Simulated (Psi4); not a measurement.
**InF (SMILES [F][In]): B3LYP/def2-SVP (core potential, sweep point 7)**

What is the vertical electron affinity of InF at B3LYP/def2-SVP (core potential, sweep point 7)? 

The results are computed with Psi4 1.11.

4 further runs of the same task are left out: 4 set aside as unsound or not needed.

## (1) The molecule

The species is InF (2 atoms), meant as a singlet with charge 0. SMILES: `[F][In]`. The shape comes from GFN2-xTB, which is rough for such elements, and wasn't checked as a minimum.

Bond lengths: F1–In2 2.025 Å.

## (2) The energy at B3LYP/def2-SVP (core potential, sweep point 7)

Contents of input.in:

```
memory 1600 mb

molecule system {
  0 1
  F      0.000000     0.000000     0.000000
  In     0.000000     0.000000     2.025490
  symmetry c1
}

set basis def2-SVP
set reference rks
set puream true
set scf_type pk
set dft_radial_points 150
set dft_spherical_points 974

result, w = energy("b3lyp", return_wfn=True)
```

Launch:

```sh
$ psi4 -i input.in -o input.out -n 1
```

input.out:

```text
Psi4 1.11 release

   => Loading Basis Set <=

    Name: DEF2-SVP
    Role: ORBITAL
    Keyword: BASIS

    !!!  WARNING: ECP capability is in beta. Please check occupations closely.  !!!

         ---------------------------------------------------------
                                   SCF
                              RKS Reference
                        1 Threads,   1525 MiB Core
         ---------------------------------------------------------

  ==> Geometry <==

    Molecular point group: c1
    Full point group: C_inf_v

    Geometry (in Angstrom), charge = 0, multiplicity = 1:

       Center              X                  Y                   Z               Mass
    ------------   -----------------  -----------------  -----------------  -----------------
         F            0.000000000000     0.000000000000    -1.738108223790    18.998403162730
         IN           0.000000000000     0.000000000000     0.287381776210   114.903878776000

  Running in c1 symmetry.

  Rotational constants: A = ************  B =      0.25204  C =      0.25204 [cm^-1]
  Rotational constants: A = ************  B =   7556.02145  C =   7556.02145 [MHz]
  Nuclear repulsion =   49.377924757283438

  Charge       = 0
  Multiplicity = 1
  Electrons    = 30
  Nalpha       = 15
  Nbeta        = 15

  ==> Algorithm <==

  SCF Algorithm Type is PK.
  DIIS enabled.
  MOM disabled.
  Fractional occupation disabled.
  Guess Type is SAD.
  Energy threshold   = 1.00e-06
  Density threshold  = 1.00e-06
  Integral threshold = 1.00e-12

  ==> Primary Basis <==

  Basis Set: DEF2-SVP
    Blend: DEF2-SVP
    Number of shells: 16
    Number of basis functions: 40
    Number of Cartesian functions: 43
    Spherical Harmonics?: true
    Max angular momentum: 2

  Core potential: DEF2-SVP
    Number of shells: 4
    Number of ECP primitives: 18
    Number of ECP core electrons: 28
    Max angular momentum: 3

  ==> DFT Potential <==

   => LibXC <=

    Version 7.1.2

   => Composite Functional: B3LYP <=

    B3LYP Hyb-GGA Exchange-Correlation Functional

    Deriv               =              1
    GGA                 =           TRUE
    Meta                =          FALSE

    Exchange Hybrid     =           TRUE
    MP2 Hybrid          =          FALSE

   => Exchange Functionals <=

    0.0800   Slater exchange
    0.7200         Becke 88

   => Exact (HF) Exchange <=

    0.2000               HF

   => Correlation Functionals <=

    0.1900   Vosko, Wilk & Nusair (VWN5_RPA)
    0.8100   Lee, Yang & Parr

   => LibXC Density Thresholds  <==

    XC_HYB_GGA_XC_B3LYP:  1.00E-15

   => Molecular Quadrature <=

    Radial Scheme          =       TREUTLER
    Pruning Scheme         =           NONE
    Nuclear Scheme         =       TREUTLER

    Blocking Scheme        =         OCTREE
    BS radius alpha        =              1
    Pruning alpha          =              1
    Radial Points          =            150
    Spherical Points       =            974
    Total Points           =         273088
    Total Blocks           =           2094
    Max Points             =            256
    Max Functions          =             40
    Weights Tolerance      =       1.00E-15

  ==> Integral Setup <==

  Using in-core PK algorithm.
   Calculation information:
      Number of atoms:                   2
      Number of AO shells:              16
      Number of primitives:             35
      Number of atomic orbitals:        43
      Number of basis functions:        40

      Integral cutoff                 1.00e-12
      Number of threads:                 1

  Performing in-core PK
  Using 673220 doubles for integral storage.
  We computed 9243 shell quartets total.
  Whereas there are 9316 unique shell quartets.

  ==> DiskJK: Disk-Based J/K Matrices <==

    J tasked:                  Yes
    K tasked:                  Yes
    wK tasked:                  No
    Memory [MiB]:              866
    Schwarz Cutoff:          1E-12

  Cached 100.0% of DFT collocation blocks in 0.272 [GiB].

  Minimum eigenvalue in the overlap matrix is 3.6318372439E-02.
  Reciprocal condition number of the overlap matrix is 1.2050896956E-02.
    Using symmetric orthogonalization.

  ==> Pre-Iterations <==

  SCF Guess: Superposition of Atomic Densities via on-the-fly atomic UHF (no occupation information).

   -------------------------
    Irrep   Nso     Nmo
   -------------------------
     A         40      40
   -------------------------
    Total      40      40
   -------------------------

  ==> Iterations <==

                        Total Energy        Delta E     RMS |[F,P]|

   @RKS iter SAD:  -288.76819947070874   -2.88768e+02   0.00000e+00
   @RKS iter   1:  -289.87541163497730   -1.10721e+00   1.49797e-02 DIIS/ADIIS
   @RKS iter   2:  -286.58980887233514    3.28560e+00   6.85103e-02 DIIS/ADIIS
   @RKS iter   3:  -289.93417609860023   -3.34437e+00   1.25929e-02 DIIS/ADIIS
   @RKS iter   4:  -290.01764821645264   -8.34721e-02   1.36045e-03 DIIS/ADIIS
   @RKS iter   5:  -290.01894016338798   -1.29195e-03   9.65360e-05 DIIS
   @RKS iter   6:  -290.01895035886400   -1.01955e-05   1.35132e-05 DIIS
   @RKS iter   7:  -290.01895043024899   -7.13850e-08   6.47859e-06 DIIS
   @RKS iter   8:  -290.01895045469337   -2.44444e-08   7.07785e-07 DIIS
  Energy and wave function converged.

  ==> Post-Iterations <==

   Electrons on quadrature grid:
      Ntotal   =   30.0000000022 ; deviation = 2.195e-09

    Orbital Energies [Eh]
    ---------------------

    Doubly Occupied:

       1A    -24.577501     2A     -4.666887     3A     -3.071555
       4A     -3.071555     5A     -3.063065     6A     -1.027764
       7A     -0.760119     8A     -0.760119     9A     -0.753116
      10A     -0.753116    11A     -0.747774    12A     -0.384650
      13A     -0.315899    14A     -0.315899    15A     -0.266456

    Virtual:

      16A     -0.063574    17A     -0.063574    18A      0.007065
      19A      0.145880    20A      0.178381    21A      0.178381
      22A      0.234091    23A      0.332485    24A      0.332485
      25A      0.372657    26A      0.372657    27A      0.469862
      28A      1.287483    29A      1.291132    30A      1.291132
      31A      1.674357    32A      3.170511    33A      3.170511
      34A      3.181022    35A      3.181022    36A      3.219210
      37A     15.848638    38A     15.848638    39A     16.265805
      40A     60.878584

    Final Occupation by Irrep:
              A
    DOCC [    15 ]
    NA   [    15 ]
    NB   [    15 ]

  @RKS Final Energy:  -290.01895045469337

   => Energetics <=

    Nuclear Repulsion Energy =             49.3779247572834379
    One-Electron Energy =                -574.0315314529307216
    Two-Electron Energy =                 256.7538669176752819
    DFT Exchange-Correlation Energy =     -22.1192106767213055
    Empirical Dispersion Energy =           0.0000000000000000
    VV10 Nonlocal Energy =                  0.0000000000000000
    Total Energy =                       -290.0189504546933676

Computation Completed

Properties will be evaluated at   0.000000,   0.000000,   0.000000 [a0]

Properties computed using the SCF density matrix

 Multipole Moments:

 ------------------------------------------------------------------------------------
     Multipole            Electronic (a.u.)      Nuclear  (a.u.)        Total (a.u.)
 ------------------------------------------------------------------------------------

 L = 1.  Multiply by 2.5417464519 to convert [e a0] to [Debye]
 Dipole X            :          0.0000000            0.0000000            0.0000000
 Dipole Y            :          0.0000000            0.0000000            0.0000000
 Dipole Z            :         19.3341311          -18.1564068            1.1777243
 Magnitude           :                                                    1.1777243

 ------------------------------------------------------------------------------------

	total time  =          3 seconds =       0.05 minutes

    Psi4 run time: 0:00:03.09
```

It took 3.9 s on 1 thread of AMD EPYC 9R14 (Zen 4), shared host; peak memory 0.51 GiB.

## (3) The doublet anion at the same level

Contents of calc.inp:

```
memory 1.6 GB

molecule system {
  -1 2
  F      0.000000     0.000000     0.000000
  In     0.000000     0.000000     2.025490
  symmetry c1
}

set {
  basis def2-SVP
  reference uks
  puream true
  scf_type pk
  dft_radial_points 150
  dft_spherical_points 974
  maxiter 150
}

e_tot = energy('b3lyp')
```

Launch:

```sh
$ psi4 -i calc.inp -o calc.out -n 1
```

calc.out:

```text
Psi4 1.11 release

   => Loading Basis Set <=

    Name: DEF2-SVP
    Role: ORBITAL
    Keyword: BASIS

    !!!  WARNING: ECP capability is in beta. Please check occupations closely.  !!!

         ---------------------------------------------------------
                                   SCF
                              UKS Reference
                        1 Threads,   1525 MiB Core
         ---------------------------------------------------------

  ==> Geometry <==

    Molecular point group: c1
    Full point group: C_inf_v

    Geometry (in Angstrom), charge = -1, multiplicity = 2:

       Center              X                  Y                   Z               Mass
    ------------   -----------------  -----------------  -----------------  -----------------
         F            0.000000000000     0.000000000000    -1.738108223790    18.998403162730
         IN           0.000000000000     0.000000000000     0.287381776210   114.903878776000

  Running in c1 symmetry.

  Rotational constants: A = ************  B =      0.25204  C =      0.25204 [cm^-1]
  Rotational constants: A = ************  B =   7556.02145  C =   7556.02145 [MHz]
  Nuclear repulsion =   49.377924757283438

  Charge       = -1
  Multiplicity = 2
  Electrons    = 31
  Nalpha       = 16
  Nbeta        = 15

  ==> Algorithm <==

  SCF Algorithm Type is PK.
  DIIS enabled.
  MOM disabled.
  Fractional occupation disabled.
  Guess Type is SAD.
  Energy threshold   = 1.00e-06
  Density threshold  = 1.00e-06
  Integral threshold = 1.00e-12

  ==> Primary Basis <==

  Basis Set: DEF2-SVP
    Blend: DEF2-SVP
    Number of shells: 16
    Number of basis functions: 40
    Number of Cartesian functions: 43
    Spherical Harmonics?: true
    Max angular momentum: 2

  Core potential: DEF2-SVP
    Number of shells: 4
    Number of ECP primitives: 18
    Number of ECP core electrons: 28
    Max angular momentum: 3

  ==> DFT Potential <==

   => LibXC <=

    Version 7.1.2

   => Composite Functional: B3LYP <=

    B3LYP Hyb-GGA Exchange-Correlation Functional

    Deriv               =              1
    GGA                 =           TRUE
    Meta                =          FALSE

    Exchange Hybrid     =           TRUE
    MP2 Hybrid          =          FALSE

   => Exchange Functionals <=

    0.0800   Slater exchange
    0.7200         Becke 88

   => Exact (HF) Exchange <=

    0.2000               HF

   => Correlation Functionals <=

    0.1900   Vosko, Wilk & Nusair (VWN5_RPA)
    0.8100   Lee, Yang & Parr

   => LibXC Density Thresholds  <==

    XC_HYB_GGA_XC_B3LYP:  1.00E-15

   => Molecular Quadrature <=

    Radial Scheme          =       TREUTLER
    Pruning Scheme         =           NONE
    Nuclear Scheme         =       TREUTLER

    Blocking Scheme        =         OCTREE
    BS radius alpha        =              1
    Pruning alpha          =              1
    Radial Points          =            150
    Spherical Points       =            974
    Total Points           =         273088
    Total Blocks           =           2094
    Max Points             =            256
    Max Functions          =             40
    Weights Tolerance      =       1.00E-15

  ==> Integral Setup <==

  Using in-core PK algorithm.
   Calculation information:
      Number of atoms:                   2
      Number of AO shells:              16
      Number of primitives:             35
      Number of atomic orbitals:        43
      Number of basis functions:        40

      Integral cutoff                 1.00e-12
      Number of threads:                 1

  Performing in-core PK
  Using 673220 doubles for integral storage.
  We computed 9243 shell quartets total.
  Whereas there are 9316 unique shell quartets.

  ==> DiskJK: Disk-Based J/K Matrices <==

    J tasked:                  Yes
    K tasked:                  Yes
    wK tasked:                  No
    Memory [MiB]:              866
    Schwarz Cutoff:          1E-12

  Cached 100.0% of DFT collocation blocks in 0.272 [GiB].

  Minimum eigenvalue in the overlap matrix is 3.6318372439E-02.
  Reciprocal condition number of the overlap matrix is 1.2050896956E-02.
    Using symmetric orthogonalization.

  ==> Pre-Iterations <==

  SCF Guess: Superposition of Atomic Densities via on-the-fly atomic UHF (no occupation information).

   -------------------------
    Irrep   Nso     Nmo
   -------------------------
     A         40      40
   -------------------------
    Total      40      40
   -------------------------

  ==> Iterations <==

                        Total Energy        Delta E     RMS |[F,P]|

   @UKS iter SAD:  -288.76819947070874   -2.88768e+02   0.00000e+00
   @UKS iter   1:  -289.81395456491975   -1.04576e+00   1.60664e-02 ADIIS/DIIS
   @UKS iter   2:  -287.80209408723135    2.01186e+00   5.50526e-02 ADIIS/DIIS
   @UKS iter   3:  -289.97710886045149   -2.17501e+00   7.12076e-03 ADIIS/DIIS
   @UKS iter   4:  -290.00605139380150   -2.89425e-02   1.44880e-03 ADIIS/DIIS
   @UKS iter   5:  -290.00720675333355   -1.15536e-03   3.94020e-04 ADIIS/DIIS
   @UKS iter   6:  -290.00732713187602   -1.20379e-04   3.54082e-05 DIIS
   @UKS iter   7:  -290.00732947613125   -2.34426e-06   6.26063e-06 DIIS
   @UKS iter   8:  -290.00732954776248   -7.16312e-08   1.44435e-06 DIIS
   @UKS iter   9:  -290.00732955089023   -3.12775e-09   2.88411e-07 DIIS
  Energy and wave function converged.

  ==> Post-Iterations <==

   Electrons on quadrature grid:
      Nalpha   =   16.0000000010 ; deviation = 9.944e-10
      Nbeta    =   15.0000000012 ; deviation = 1.243e-09
      Ntotal   =   31.0000000022 ; deviation = 2.237e-09

   @Spin Contamination Metric:   1.490887722E-03
   @S^2 Expected:                7.500000000E-01
   @S^2 Observed:                7.514908877E-01
   @S   Expected:                5.000000000E-01
   @S   Observed:                5.000000000E-01

    Orbital Energies [Eh]
    ---------------------

    Alpha Occupied:

       1A    -24.365587     2A     -4.427133     3A     -2.833638
       4A     -2.827175     5A     -2.825439     6A     -0.820885
       7A     -0.519299     8A     -0.517929     9A     -0.517187
      10A     -0.511189    11A     -0.509592    12A     -0.172913
      13A     -0.115194    14A     -0.111889    15A     -0.055570
      16A      0.086411

    Alpha Virtual:

      17A      0.128409    18A      0.188607    19A      0.332246
      20A      0.361514    21A      0.363516    22A      0.431166
      23A      0.541536    24A      0.543395    25A      0.584620
      26A      0.586069    27A      0.684049    28A      1.472179
      29A      1.487310    30A      1.488261    31A      1.884502
      32A      3.375128    33A      3.375148    34A      3.386060
      35A      3.387240    36A      3.425713    37A     16.083697
      38A     16.087755    39A     16.500822    40A     61.115605

    Beta Occupied:

       1A    -24.363791     2A     -4.426491     3A     -2.833694
       4A     -2.825408     5A     -2.825238     6A     -0.817178
       7A     -0.518500     8A     -0.517148     9A     -0.515829
      10A     -0.509144    11A     -0.507528    12A     -0.166671
      13A     -0.110598    14A     -0.104110    15A     -0.043651

    Beta Virtual:

      16A      0.133247    17A      0.151164    18A      0.193077
      19A      0.341041    20A      0.365620    21A      0.381785
      22A      0.433766    23A      0.562699    24A      0.562758
      25A      0.587974    26A      0.604440    27A      0.692802
      28A      1.473614    29A      1.488140    30A      1.494630
      31A      1.887079    32A      3.379053    33A      3.379183
      34A      3.386620    35A      3.391436    36A      3.427806
      37A     16.084100    38A     16.091802    39A     16.501596
      40A     61.115159

    Final Occupation by Irrep:
              A
    DOCC [    15 ]
    SOCC [     1 ]
    NA   [    16 ]
    NB   [    15 ]

  @UKS Final Energy:  -290.00732955089023

   => Energetics <=

    Nuclear Repulsion Energy =             49.3779247572834379
    One-Electron Energy =                -580.8407412514529824
    Two-Electron Energy =                 263.7281483708292171
    DFT Exchange-Correlation Energy =     -22.2726614275498527
    Empirical Dispersion Energy =           0.0000000000000000
    VV10 Nonlocal Energy =                  0.0000000000000000
    Total Energy =                       -290.0073295508902333

  UHF NO Occupations:
  HONO-2 :   14  A 1.9999708
  HONO-1 :   15  A 1.9993115
  HONO-0 :   16  A 1.0000000
  LUNO+0 :   17  A 0.0006885
  LUNO+1 :   18  A 0.0000292
  LUNO+2 :   19  A 0.0000115
  LUNO+3 :   20  A 0.0000057

Computation Completed

Properties will be evaluated at   0.000000,   0.000000,   0.000000 [a0]

Properties computed using the SCF density matrix

 Multipole Moments:

 ------------------------------------------------------------------------------------
     Multipole            Electronic (a.u.)      Nuclear  (a.u.)        Total (a.u.)
 ------------------------------------------------------------------------------------

 L = 1.  Multiply by 2.5417464519 to convert [e a0] to [Debye]
 Dipole X            :          0.0000000            0.0000000            0.0000000
 Dipole Y            :         -0.0000000            0.0000000           -0.0000000
 Dipole Z            :         18.7151372          -18.1564068            0.5587303
 Magnitude           :                                                    0.5587303

 ------------------------------------------------------------------------------------

	total time  =          6 seconds =       0.10 minutes

    Psi4 run time: 0:00:05.45
```

Wall time 6.3 s (1 thread of AMD EPYC 9R14 (Zen 4), shared host); peak memory 0.51 GiB.

## (4) What came out

At B3LYP/def2-SVP (core potential, sweep point 7):

| quantity | value |
| --- | --- |
| singlet InF: total energy | -290.01895 Eh |
| singlet InF: dipole moment | 2.99 D |
| singlet InF: HOMO energy | -7.25 eV |
| singlet InF: LUMO energy | -1.73 eV |
| singlet InF: HOMO–LUMO gap | 5.52 eV |
| doublet anion: total energy | -290.00733 Eh |
| doublet anion: HOMO energy (highest over α and β) | 2.35 eV |
| doublet anion: LUMO energy (lowest over α and β) | 3.49 eV |
| doublet anion: ⟨S²⟩ | 0.751 |
| vertical electron affinity (to the doublet anion) | -0.316 eV |

**Reading.** The anion lies 0.32 eV (30.5 kJ/mol) above the neutral: the electron isn't bound at this level, and such a value depends on the basis. Without diffuse functions anions come out too high. The HOMO (doublet anion) lies at positive energy, 2.35 eV; only total energies tell whether the electron is bound.
